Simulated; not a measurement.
# LaCo2B2 (I4/mmm): melt, quench and glass, part 4 of 4

What does a liquid and a glass of the formula of LaCo2B2 (I4/mmm) look like? Random packing, a short run at 2760 K, a quench and a relaxation.

DFT PBE, scalar-relativistic, plane waves, PAW.

## (15) The glass on a finer mesh

The input, input.yaml:

```yaml
crystal:
  lattice:
    - [5.912410876, 0.0, 0.0]
    - [0.0, 5.912410876, 0.0]
    - [0.0, 0.0, 5.912410876]
  atoms:
    - { symbol: B, position: [0.2472967704, 0.6843891033, 0.5345353433] }
    - { symbol: B, position: [0.9711037495, 0.5286725673, 0.9527659517] }
    - { symbol: B, position: [0.2732857878, 0.1601405282, 0.2827250744] }
    - { symbol: B, position: [0.0400205857, 0.7666503292, 0.1233325118] }
    - { symbol: B, position: [0.8694920332, 0.2654093033, 0.0066197581] }
    - { symbol: B, position: [0.5280733744, 0.7927842909, 0.0175493142] }
    - { symbol: Co, position: [0.2548058863, 0.690928827, 0.854325147] }
    - { symbol: Co, position: [0.9690014682, 0.0534337216, 0.2509250672] }
    - { symbol: Co, position: [0.6103964269, 0.0822348802, 0.1421020447] }
    - { symbol: Co, position: [0.1391916058, 0.4713483186, 0.282901045] }
    - { symbol: Co, position: [0.6452534753, 0.5006654919, 0.8872600618] }
    - { symbol: Co, position: [0.3182859113, 0.8528124128, 0.2619424419] }
    - { symbol: La, position: [0.2726392494, 0.21933363, 0.7951562275] }
    - { symbol: La, position: [0.8213788238, 0.9056737832, 0.6875742735] }
    - { symbol: La, position: [0.6510477112, 0.4833962229, 0.3556904173] }
basis:
  ecutwfc: 420
kpoints:
  mp_grid: { grid: [2, 2, 2] }
hamiltonian:
  xc: pbe
scf:
  occupations: { method: gaussian, width: 0.05 }
  n_extra_bands: 105
output:
  forces: true
  stress: true
  eigenvalues: true
  populations: true
  dos: { projected: true, de: 0.05 }
  bader: true
  write_density: true
  write_potential: true
  elf: true
  volumetric_format: npy
```

Command:

```sh
$ dft run input.yaml --threads 8 --pin off --max-ram 14336MiB --backend cpu --events-out ev --progress --plain --runs-dir out
```

The program printed:

```text
Warning: RAYON_NUM_THREADS=8 ignored (pool sized by the plan → 8); use --threads N
La: projections on atomic orbitals take those of the free atom [Kr 4d10] 4f0 5s2 5p6 5d1 6s2, of charge +0.00 (hamiltonian.pseudopotentials.projection_atoms); the dataset's partial waves leave at most 1.9e-5 of an orbital's norm unspanned inside its sphere
scf.n_extra_bands = 105 over 77 filled bands (N_el = 153.0): the run solves 182 bands
Engine: dft, aarch64-unknown-linux-gnu
Pseudopotentials: kind: paw
Pseudopotential: B, paw, valence charge 3, recommended cutoff 420 eV (normal), B.paw
Pseudopotential: Co, paw, valence charge 17, recommended cutoff 420 eV (normal), Co.paw
Pseudopotential: La, paw, valence charge 11, recommended cutoff 420 eV (normal), La.paw
Functional definition: PBE
  parameter kappa = 0.804
  parameter beta = 0.06672455060314922
  exchange = pbe_x(kappa = kappa, mu = beta*pi^2/3)
  correlation = pbe_c(beta = beta)
Crystal: 15 atoms, lattice volume = 206.678 Å³
Basis set: ecut = 420 eV, 3959 PW (Γ), exchange–correlation on 80×80×80 points (8 copies of the dense FFT grid, shifted against one another)
Bands: 182, of which v1, the nominal top of the filled ones, is band 77 counted from 1 (76 counted from 0)
Symmetry: 1 space group operations
Space group: P1 (ITA 1), of the structure as read, at distance tolerance 5.9e-5 Å
k-points: 8
Non-local potential: B, projectors of the file, l = 0: 2, l = 1: 2, l = 2: 1
Non-local potential: Co, projectors of the file, l = 0: 3, l = 1: 2, l = 2: 3, l = 3: 1
Non-local potential: La, projectors of the file, l = 0: 3, l = 1: 2, l = 2: 2, l = 3: 3
PAW form: soft (Blöchl's): semilocal exchange-correlation on the pseudo side does not see the compensation charge
PAW one-centre angular grid: B, 110 points (default); XC on 64 Gauss nodes
PAW one-centre angular grid: Co, 590 points (default); XC on 64 Gauss nodes
PAW one-centre angular grid: La, 590 points (default); XC on 64 Gauss nodes
Initial density: superposition of atomic densities (neutral atoms: chi_scale 0, normalization atom), corrected by the library's trained network
Initial wavefunctions: pseudopotential atomic-orbital guess
Functional: x = pbe(κ = 0.804, μ = 0.2195149727645171), c = pbe(β = 0.06672455060314922)
SCF iter   1: F=—  HF=-50444.586358 eV  |F-HF|=—  |Δ(HF+E_count)|=         —  Δρ=1.56e-2  dr2=4.06e-1  ethr=1.77e-3  ⟨swp⟩=5.1  Hψ=5616  notcnv=0  defer=470
preconditioner: auto → Kerker (q_TF=auto, 2.595 Å⁻¹)  [metal: Δε(μ)=0.026 eV  Ē_g=15.776 eV  σ=0.050 eV  W_gap=0.28  n_scr=56 (ndim 8)  ℏωp=25.7 eV  f_vac=0.000  D(μ)=7.56/eV (n_scr^D=56)]
SCF iter   2: F=—  HF=-50444.556317 eV  |F-HF|=—  |Δ(HF+E_count)|=   3.00e-2  Δρ=6.45e-3  dr2=9.52e-2  ethr=2.66e-4  ⟨swp⟩=1.9  Hψ=1696  notcnv=0  defer=730
preconditioner: auto → Resta (q_TF=auto, 2.595 Å⁻¹)  ε∞=3.7  [insulator: Δε(μ)=0.071 eV  Ē_g=15.770 eV  σ=0.050 eV  W_gap=0.50  n_scr=56 (ndim 8)  ℏωp=25.7 eV  f_vac=0.000  D(μ)=7.93/eV (n_scr^D=80)  ε∞_Penn≈3.7]
SCF iter   3: F=—  HF=-50444.548265 eV  |F-HF|=—  |Δ(HF+E_count)|=   8.05e-3  Δρ=1.69e-3  dr2=6.35e-3  ethr=6.22e-5  ⟨swp⟩=1.8  Hψ=837  notcnv=0  defer=732
SCF iter   4: F=—  HF=-50444.548021 eV  |F-HF|=—  |Δ(HF+E_count)|=   2.44e-4  Δρ=4.57e-4  dr2=2.86e-4  ethr=4.15e-6  ⟨swp⟩=2.1  Hψ=1185  notcnv=0  defer=732
SCF iter   5: F=—  HF=-50444.548025 eV  |F-HF|=—  |Δ(HF+E_count)|=   3.19e-6  Δρ=1.56e-4  dr2=3.64e-5  ethr=1.87e-7  ⟨swp⟩=2.0  Hψ=966  notcnv=0  defer=732
SCF iter   6: F=—  HF=-50444.548091 eV  |F-HF|=—  |Δ(HF+E_count)|=   6.62e-5  Δρ=4.57e-5  dr2=3.29e-6  ethr=2.38e-8  ⟨swp⟩=2.0  Hψ=1181  notcnv=0  defer=732
SCF iter   7: F=—  HF=-50444.548091 eV  |F-HF|=—  |Δ(HF+E_count)|=   5.02e-7  Δρ=1.38e-5  dr2=2.62e-7  ethr=2.15e-9  ⟨swp⟩=2.0  Hψ=981  notcnv=0  defer=732
SCF iter   8: F=-50444.548091 eV  HF=-50444.548091 eV  |F-HF|=4.77e-8  |Δ(HF+E_count)|=   7.88e-8  Δρ=6.82e-6  dr2=6.41e-8  ethr=6.54e-11  ⟨swp⟩=18.0  Hψ=12071  notcnv=0
SCF 1 converged in 8 iterations: F = -50444.548091 eV  dr2 = 6.41e-8
SCF converged after 8 iterations
Free energy (F): -50444.548091 eV
Harris-Foulkes:  -50444.548091 eV  (|F-HF|=4.77e-8)
Internal energy: -50444.537954 eV  (E = F + TS)
E sigma→0 (E₀):  -50444.543023 eV
Entropy (-TS):   -0.010137 eV (-0.676 meV/atom)
Fermi energy:    13.485694 eV
--- Per-component energies (eV) ---
  E_band       = -1870.118997
  E_kinetic    = 3615.237350
  E_local      = -26312.948499  (includes V_loc(G=0)·N_el)
  E_nonlocal   = 3082.563562
  E_hartree    = 11405.480075
  E_xc         = -1571.472681
  E_vxc        = -1911.843944  (∫ρ·V_xc dr)
  E_paw        = -25818.747206  (= ΣΔE_a)
  E_vpaw       = -3154.062920  (= ΣTr[D̂ρ^β])
  E_aug_tail   = 0.000456  (compensation charges beyond the density's cutoff)
  E_ewald      = -14844.651011
  E_smearing   = -0.010137  (= −TS)
  E_closure    = -0.000000  (closes the sum)
  Σ components = -50444.548091   (vs F -50444.548091, Δ=0.00e0)
--- Forces (eV/Å), atoms counted from 1 ---
  atom   1  B     -0.00126949    -0.32412909     0.15795433
  atom   2  B      0.13860979     0.39999499     0.63823076
  atom   3  B      0.77804364     1.43944655     0.44908936
  atom   4  B     -0.33510877    -0.68633725    -0.65774829
  atom   5  B     -0.33765169     0.55094782     0.48511138
  atom   6  B      0.10409711    -0.51528133    -0.14700752
  atom   7  Co     0.09944528    -0.35381719     0.55614965
  atom   8  Co     0.01928540     0.82639675    -0.49613419
  atom   9  Co    -0.58060955     0.31198252    -0.55085038
  atom  10  Co     0.14404259    -0.32051431    -0.66532370
  atom  11  Co    -0.08950006    -0.14899444    -0.13893885
  atom  12  Co     0.07122202    -1.04018302     0.61945407
  atom  13  La     0.03484655    -0.40159604    -0.81656555
  atom  14  La    -0.26503367    -0.06922044     0.04044756
  atom  15  La     0.21955468     0.33126526     0.52614508
  max |Σ_I F_I| component: 3.92e-5 eV/Å
--- Stress (GPa, compression-positive) ---
        8.782462       0.227321       0.013468
        0.227319       2.423794       1.251869
        0.013472       1.251869      -2.361170
  P = ⅓ Tr σ = 2.9484 GPa (29.484 kbar)
--- Band table (eV; the first three rows and the last of 8) ---
  k-point 0: bands = ["-81.5437", "-81.2350", "-81.2105", "-81.1958", "-80.9934", "-80.9506", "-45.0466", "-44.8397", "-44.8018", "-44.7609", "-44.6688", "-44.6244", "-44.5967", "-44.5586", "-44.4835", "-44.4542", "-44.4221", "-44.3883", "-44.3481", "-44.3044", "-44.2788", "-44.2286", "-44.0703", "-44.0040", "-18.7151", "-18.4390", "-18.3316", "-3.2177", "-2.8606", "-2.6558", "-2.4437", "-2.3758", "-2.2864", "-2.2285", "-2.1500", "-1.8793", "3.2460", "5.3407", "5.9183", "6.4198", "7.1397", "7.7898", "8.8876", "9.1816", "9.3162", "9.5138", "9.7074", "9.8751", "10.0653", "10.1612", "10.5142", "10.5937", "10.7214", "10.9009", "11.0069", "11.1686", "11.3281", "11.4327", "11.5251", "11.6037", "11.6928", "11.7097", "11.7939", "11.9233", "12.0385", "12.1154", "12.2169", "12.3049", "12.5174", "12.6749", "12.7608", "12.8218", "12.8782", "12.9811", "13.1419", "13.3707", "13.6011", "14.0094", "14.1782", "14.6314", "14.7789", "14.9340", "15.1089", "15.2951", "15.3626", "15.4438", "15.7321", "15.7829", "15.8506", "15.9352", "15.9746", "16.1319", "16.1661", "16.1923", "16.2895", "16.2973", "16.3591", "16.3936", "16.4461", "16.4973", "16.5344", "16.5613", "16.6151", "16.6594", "16.7295", "16.7648", "16.8199", "16.9361", "17.3882", "17.4411", "17.8179", "17.9148", "18.1254", "18.1594", "18.6815", "18.7067", "19.0503", "19.3038", "19.5092", "19.6976", "19.9010", "20.0692", "20.3320", "20.8309", "21.0416", "21.6396", "21.7809", "22.0090", "22.9500", "23.2738", "23.4787", "23.6000", "23.9611", "24.2478", "24.9662", "25.1619", "25.4776", "25.8147", "26.0669", "26.5695", "26.6245", "26.8556", "27.3279", "27.5687", "27.7446", "28.1484", "28.2206", "28.3816", "28.5389", "28.7144", "28.9247", "29.1815", "29.3292", "29.6349", "30.1250", "30.3806", "30.4922", "30.7446", "31.2550", "31.2924", "31.7663", "32.0623", "32.5570", "32.7851", "32.9031", "33.3830", "33.6559", "33.7380", "34.2181", "34.5266", "35.1298", "35.2201", "35.5674", "35.6943", "36.1967", "36.4491", "36.6399", "36.7776", "37.0943", "37.2331", "37.5552", "37.6719"]
[... 3 lines left out ...]
--- Löwdin populations: 15 sites ---
  site symbol       q [e]
     0      B      3.5899
     1      B      3.4407
     2      B      3.7020
     3      B      3.5338
     4      B      3.5664
     5      B      3.6589
     6     Co     16.3877
     7     Co     16.4323
     8     Co     16.4484
     9     Co     16.3922
    10     Co     16.4373
    11     Co     16.3645
    12     La     10.7615
    13     La     10.7632
    14     La     10.8661
  spilling = 0.004281 (of n_electrons = 153.000000)
--- Bader charges: 15 sites ---
  site symbol  charge [e]  shift [e]
     0      B     -0.3797     0.0117
     1      B     -0.3756     0.0087
     2      B     -0.4615     0.0144
     3      B     -0.2194     0.0153
     4      B     -0.5487     0.0099
     5      B     -0.4087     0.0152
     6     Co     -0.2695     0.0146
     7     Co     -0.2940     0.0125
     8     Co     -0.2717     0.0093
     9     Co     -0.0945     0.0103
    10     Co     -0.3805     0.0107
    11     Co     -0.2447     0.0175
    12     La      1.3421     0.0001
    13     La      1.2942     0.0001
    14     La      1.3122     0.0000
  estimated error of the sums over rays = 9.7e-4 e
```

Run time: 28 s. Hardware: 8 threads of Arm Neoverse V1, shared host; peak memory 1.4 GiB.

In short: volume 13.779 Å³/atom, pressure 2.95 GPa, no gap.

Counts of states by energy window, in eV from the Fermi level:

```csv
from,to,total,Co 3d,La 4f,B 2p,La 5d,B 2s
-7,-6,2.13,0.40,0.01,0.17,0.20,1.08
-6,-5,2.00,0.59,0.01,0.53,0.14,0.52
-5,-4,5.52,1.91,0.03,2.37,0.36,0.25
-4,-3,10.59,5.52,0.06,3.37,0.79,0.22
-3,-2,14.78,9.15,0.12,3.35,1.29,0.17
-2,-1,19.32,14.83,0.20,1.72,1.51,0.18
-1,0,18.00,13.86,0.31,1.32,1.49,0.19
0,1,7.46,3.65,0.32,1.25,1.59,0.17
1,2,10.30,2.88,1.70,1.94,2.85,0.24
2,3,26.45,1.94,19.41,1.69,2.36,0.28
3,4,23.63,1.15,17.47,1.72,2.38,0.38
4,5,9.49,0.97,1.42,2.28,3.55,0.55
5,6,8.40,0.74,0.41,2.28,3.61,0.58
```

Below -7 eV the file holds 7.8 more states, down to its end at -10 eV.

Density in a lattice plane of the grid's cell (edges 5.91 and 5.91 Å, at 0.255 of the third edge), which holds B and Co and La.

Values in e/Å³, 12 rows by 12 columns:
```
 0.14  0.57  1.36  1.44  0.79  0.25  0.27  1.78 14.56  7.35  0.57  0.16
 0.25  1.22  1.58  1.52  1.53  0.47  0.32  3.27 36.98 16.95  0.81  0.19
 0.25  1.17  1.58  1.55  1.49  0.42  0.25  0.82  3.44  2.12  0.38  0.16
 0.13  0.51  1.25  1.37  0.71  0.20  0.20  0.44  0.75  0.62  0.28  0.12
 0.08  0.13  0.27  0.31  0.18  0.13  0.22  0.54  0.65  0.65  0.31  0.12
 0.11  0.13  0.15  0.15  0.14  0.16  0.29  0.59  0.53  0.66  0.38  0.17
 0.27  0.33  0.37  0.33  0.26  0.32  0.44  0.54  0.69  0.71  0.62  0.37
 0.63  0.72  0.53  0.67  0.50  1.09  1.52  0.55  0.43  1.05  4.55  2.36
 0.83  0.81  0.45  0.69  0.54  1.36  1.91  0.52  0.35  1.96 14.34  6.13
 0.43  0.46  0.45  0.37  0.29  0.37  0.41  0.26  0.28  0.73  2.23  1.29
 0.18  0.18  0.20  0.17  0.14  0.14  0.16  0.18  0.25  0.36  0.39  0.26
 0.11  0.15  0.30  0.32  0.18  0.13  0.17  0.29  0.65  0.56  0.29  0.16
```
Columns run along the first of these edges and rows up along the second, over one cell in 12 and 12 even steps from the bottom left corner. Atoms in the plane (fractional): B at (0.68, 0.53), B at (0.16, 0.28), Co at (0.69, 0.85), La at (0.22, 0.80).

ELF in the same plane.

Ten even steps from '0' (0.02) to '9' (0.97):
```
013678874211211244311111
037888888521223699731111
268753468732223799842111
378610048742222588631121
268741268731221233212221
157877788621233333334321
024788886311367777776421
001245542012567644676531
100011111124675200256531
222222222334676300366532
345555554323467756765322
466556764211135776532111
366314774112212453223321
365002674223321231147642
365102674222211221257742
256424664211111221235532
256555553211111222222211
234333222211112223322111
111111100111221112233221
000123320011211011112221
```
Columns run along the first of these edges and rows up along the second, over one cell in 24 and 20 even steps from the bottom left corner. Atoms in the plane (fractional): B at (0.68, 0.53), B at (0.16, 0.28), Co at (0.69, 0.85), La at (0.22, 0.80).

Both are smooth fields of the valence electrons: close to the nuclei they are not physical.

Outside the cores ELF peaks at 0.85 on the B–B line, 0.8 Å from B; 0.81 beside B, off the lines to its neighbours, 0.7 Å from B; 0.76 on the B–Co line, 0.7 Å from B.

## (16) What came out

This closing draws on all 4 parts.

| quantity | value |
| --- | --- |
| liquid: length | 240 steps of 2 fs |
| liquid: temperature, first and last step | 2576 and 2690 K |
| liquid: temperature, second half | mean 2837 K, from 1574 to 4403 K |
| liquid: potential energy, second half | +35 meV/atom from this run's first step |
| quench: length | 240 steps of 2 fs |
| quench: temperature, first and last step | 2576 and 462 K |
| quench: temperature, second half | mean 1213 K, from 436 to 2624 K |
| quench: potential energy, second half | -158 meV/atom from this run's first step |
| glass over crystal | +359 meV/atom |
| volume of glass over crystal | 1.037 |
| gap on the mesh, glass and crystal | none (metal), none (metal) |

**Reading.** Liquid: Against a set 2760 K the second half averages 2837 K with a spread of 632 K (in equilibrium 15 atoms would scatter by about 582 K, over a far longer run). Bonds change: the first event comes at 80.0 fs (B1–B3 forms). No element travels much more than 1 Å, so the liquid hasn't yet diffused. Quench: Under a schedule from 2760 to 300 K over 480 fs, the atoms average 648 K over the last tenth of the run. Such a rate, of order 10^16 K/s, is far beyond any furnace or quench, and the atoms lag the set-point. Bonds change: the first event comes at 310.0 fs (B1–B3 breaks). The glass lies 359 meV/atom above the crystal at +3.7 % in volume. It was relaxed at the zone centre and read on a 2×2×2 mesh, where it is no exact minimum (largest force component 1.44 eV/Å), and it is one small sample. The runs last under a picosecond at the zone centre alone, so the structures keep a memory of the random packing. Spin–orbit coupling is left out.

No run allows spin polarisation, though the cell holds Co.
